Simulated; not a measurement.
**CH4ClNSi: reading failed and doubtful runs**

Aim: try 3 inputs for CH4ClNSi as typed, read how each ends, and find what has to change.

Computed with an electronic-structure code, Gaussian basis. Level: the settings change from run to run.

### 1 The geometry

The structure was relaxed beforehand with PBE0-D4 in a triple-zeta def2 set.

SMILES `N=C([SiH3])Cl`, 8 atoms, charge 0, spin multiplicity 1.

Atoms are counted from 1 here; the program's logs count them from 0.

Bond lengths: N1–C2 1.248 Å, N1–H5 1.020 Å, C2–Si3 1.893 Å, C2–Cl4 1.786 Å, Si3–H6 1.482 Å, Si3–H7 1.482 Å, Si3–H8 1.480 Å. Angles: C2–N1–H5 114.3°, N1–C2–Si3 124.3°, N1–C2–Cl4 123.1°, Si3–C2–Cl4 112.7°, C2–Si3–H6 107.7°, C2–Si3–H7 107.7°, C2–Si3–H8 108.6°, H6–Si3–H7 109.8°, H6–Si3–H8 111.4°, H7–Si3–H8 111.4°.

### 2 Input 1

Contents of in.yaml:

```yaml
crystal:
  periodic: [false, false, false]
  atoms:
    - {symbol: N, position_ang: [-0.133963, 1.454717, -0.961907]}
    - {symbol: C, position_ang: [-0.418521, 0.335375, -0.490032]}
    - {symbol: Si, position_ang: [0.653358, -0.598331, 0.760326]}
    - {symbol: Cl, position_ang: [-1.899099, -0.560559, -0.931261]}
    - {symbol: H, position_ang: [-0.820556, 1.817518, -1.623873]}
    - {symbol: H, position_ang: [1.022560, -1.900497, 0.155691]}
    - {symbol: H, position_ang: [-0.163537, -0.822565, 1.976881]}
    - {symbol: H, position_ang: [1.851856, 0.217343, 1.058375]}
basis:
  gaussian: {orbitals: cc-pVTZ-DK}
hamiltonian: {xc: {name: PBE0-DH}}
outputs: {forces: true}
output: {forces: true}
```

Run with:

```sh
dft run in.yaml --threads 2 --pin off --events-out ev --progress --plain --max-ram 4352MiB
```

Log:

```text
Error: YAML parse error: error: line 15 column 1: unknown field `outputs`, expected one of crystal, accuracy, basis, kpoints, hamiltonian, magnetization, projection, total_charge, correlation, batch, efield, external_charges, scf, relax, neb, saddle, md, ramp, phonons, dielectric, real_time, elastic, magnetic_configurations, gw, evaluate, workflow, output, checkpoint, execution
  --> <input>:15:1
   |
13 |   gaussian: {orbitals: cc-pVTZ-DK}
14 | hamiltonian: {xc: {name: PBE0-DH}}
15 | outputs: {forces: true}
   | ^ unknown field `outputs`, expected one of crystal, accuracy, basis, kpoints, hamiltonian, magnetization, projection, total_charge, correlation, batch, efield, external_charges, scf, relax, neb, saddle, md, ramp, phonons, dielectric, real_time, elastic, magnetic_configurations, gw, evaluate, workflow, output, checkpoint, execution
16 | output: {forces: true}
   |
```

Wall time 0.05 s (2 threads of Intel Xeon at 2.50GHz, shared host).

Diagnosis: Refused before any calculation. The input holds a key that doesn't belong there. To mend it, remove the key, or spell it as the input reference has it.

### 3 Input 2

Contents of in.yaml:

```yaml
crystal:
  periodic: [false, false, false]
  atoms:
    - {symbol: N, position_ang: [-0.133963, 1.454717, -0.961907]}
    - {symbol: C, position_ang: [-0.418521, 0.335375, -0.490032]}
    - {symbol: Si, position_ang: [0.653358, -0.598331, 0.760326]}
    - {symbol: Cl, position_ang: [-1.899099, -0.560559, -0.931261]}
    - {symbol: H, position_ang: [-0.820556, 1.817518, -1.623873]}
    - {symbol: H, position_ang: [1.022560, -1.900497, 0.155691]}
    - {symbol: H, position_ang: [-0.163537, -0.822565, 1.976881]}
    - {symbol: H, position_ang: [1.851856, 0.217343, 1.058375]}
basis:
  gaussian: {orbitals: def2-TZVPPP, point_charges: [{charge: 1.00, position_ang: [6.724, -0.172, 0.965]}]}
hamiltonian: {xc: {name: BLYP}, dispersion: d4}
scf: {lower_state_search: light}
output: {forces: true}
```

Same command.

Log:

```text
Error: <dir> can't be read: No such file or directory (os error 2)
```

It took 0.05 s on 2 threads of Intel Xeon at 2.50GHz, shared host.

What is wrong: The run ended at the input check. It says: «<dir> can't be read: No such file or directory (os error 2)» No basis of that name is known. What to do: name a listed orbital basis.

### 4 Input 3

Contents of in.yaml:

```yaml
crystal:
  periodic: [true, true, true]
  atoms:
    - {symbol: N, position_ang: [-0.331375, 1.334536, -1.092369]}
    - {symbol: C, position_ang: [-0.931377, 0.095690, -0.463361]}
    - {symbol: Si, position_ang: [0.891021, -0.648519, 0.752121]}
    - {symbol: Cl, position_ang: [-2.048635, -0.560542, -0.905003]}
    - {symbol: H, position_ang: [-1.176104, 1.747790, -1.485330]}
    - {symbol: H, position_ang: [1.065154, -1.891188, 0.230035]}
    - {symbol: H, position_ang: [0.113668, -0.860612, 1.824669]}
    - {symbol: H, position_ang: [1.791274, 0.238325, 1.267662]}
basis:
  gaussian: {orbitals: pcseg-2}
hamiltonian: {xc: {name: B97}}
output: {forces: true}
```

Same command.

Log:

```text
Error: YAML parse error: error: line 2 column 3: crystal: missing field `lattice` (a structure is typed as `lattice` and `atoms`, a molecule's as `atoms` in Å alone, or read from a run's directory, `checkpoint`)
 --> <input>:2:3
  |
1 | crystal:
2 |   periodic: [true, true, true]
  |   ^ crystal: missing field `lattice` (a structure is typed as `lattice` and `atoms`, a molecule's as `atoms` in Å alone, or read from a run's directory, `checkpoint`)
3 |   atoms:
4 |     - {symbol: N, position_ang: [-0.331375, 1.334536, -1.092369]}
  |
```

Wall time 0.05 s (2 threads of Intel Xeon at 2.50GHz, shared host).

What is wrong: The program refused the input. The molecule is marked periodic without a cell. Its coordinates are also moved off the relaxed structure. Fix: set periodic to false, or give a lattice.

### 5 Summary

| input | level | ended | cause | time |
| --- | --- | --- | --- | --- |
| 1 | PBE0-DH/cc-pVTZ-DK | refused | the input holds a key that doesn't belong there | 0.05 s |
| 2 | BLYP/def2-TZVPPP | refused | no basis of that name is known | 0.05 s |
| 3 | B97/pcseg-2 | refused | the molecule is marked periodic without a cell | 0.05 s |

3 refused. A refusal costs next to no computing time.
